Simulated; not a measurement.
# C2H6AlO: the cost of one run

Program: an electronic-structure code, driven from Python. The levels of theory stand in the script. These are calculated values, not measurements.

### Step 1. The system

Bond lengths: C1–O2 1.418 Å, O2–Al3 1.842 Å, Al3–C4 2.023 Å, C1–H5 1.056 Å, C1–H6 1.182 Å, C1–H7 1.109 Å, C4–H8 1.086 Å, C4–H9 1.071 Å, C4–H10 1.184 Å. Angles: C1–O2–Al3 107.8°, O2–C1–H5 113.7°, O2–C1–H6 104.8°, O2–C1–H7 112.5°, H5–C1–H6 107.0°, H5–C1–H7 113.4°, H6–C1–H7 104.4°, O2–Al3–C4 119.6°, Al3–C4–H8 111.2°, Al3–C4–H9 111.4°, Al3–C4–H10 105.9°, H8–C4–H9 113.0°, H8–C4–H10 109.4°, H9–C4–H10 105.5°.

No structure file is read: the coordinates are typed or built in the script.

### Step 2. The code

Input file run_methods.py:

```python
"""C2H6AlO at several levels of theory."""

import dft

geometry_ang = [
    ("C", (0.0523, 1.7497, -0.6506)),
    ("O", (-1.0718, 0.8853, -0.6544)),
    ("Al", (-0.4535, -0.8394, -0.8412)),
    ("C", (0.1461, -1.8694, 0.7939)),
    ("H", (0.6913, 1.6103, 0.1789)),
    ("H", (-0.4027, 2.8372, -0.5578)),
    ("H", (0.586, 1.7561, -1.6223)),
    ("H", (0.9103, -1.3267, 1.3419)),
    ("H", (0.4411, -2.8671, 0.5408)),
    ("H", (-0.816, -1.9873, 1.4739)),
]
molecule = dft.Crystal.molecule()
for symbol, xyz in geometry_ang:
    molecule = molecule.atom(symbol, xyz)

calc = (
    molecule.calculation()
    .basis(gaussian="cc-pVDZ")  # the orbital basis, by name
    .spin("collinear", total=1)
)

methods = ["mp2", "ccsd", "ccsd_t"]
reports = [calc.correlation(m).run().report for m in methods]
print(f"Hartree-Fock reference {reports[0]['reference_energy_ev'] / 27.211386246:.6f} Ha")
best = reports[-1]["free_energy_ev"] - reports[-1]["reference_energy_ev"]
for method, each in zip(methods, reports):
    gained = each["free_energy_ev"] - each["reference_energy_ev"]
    print(f"{method:8s} total {each['free_energy_ev'] / 27.211386246:.6f} Ha  correlation {gained:9.4f} eV  ({100 * gained / best:.1f} % of the last)")
```

### Step 3. Launch

Run with:

```console
$ python run_methods.py
```

What time and memory should one allow on 1 thread of Arm Neoverse V1, shared host?

About 72 s, with a peak of 0.67 GiB.
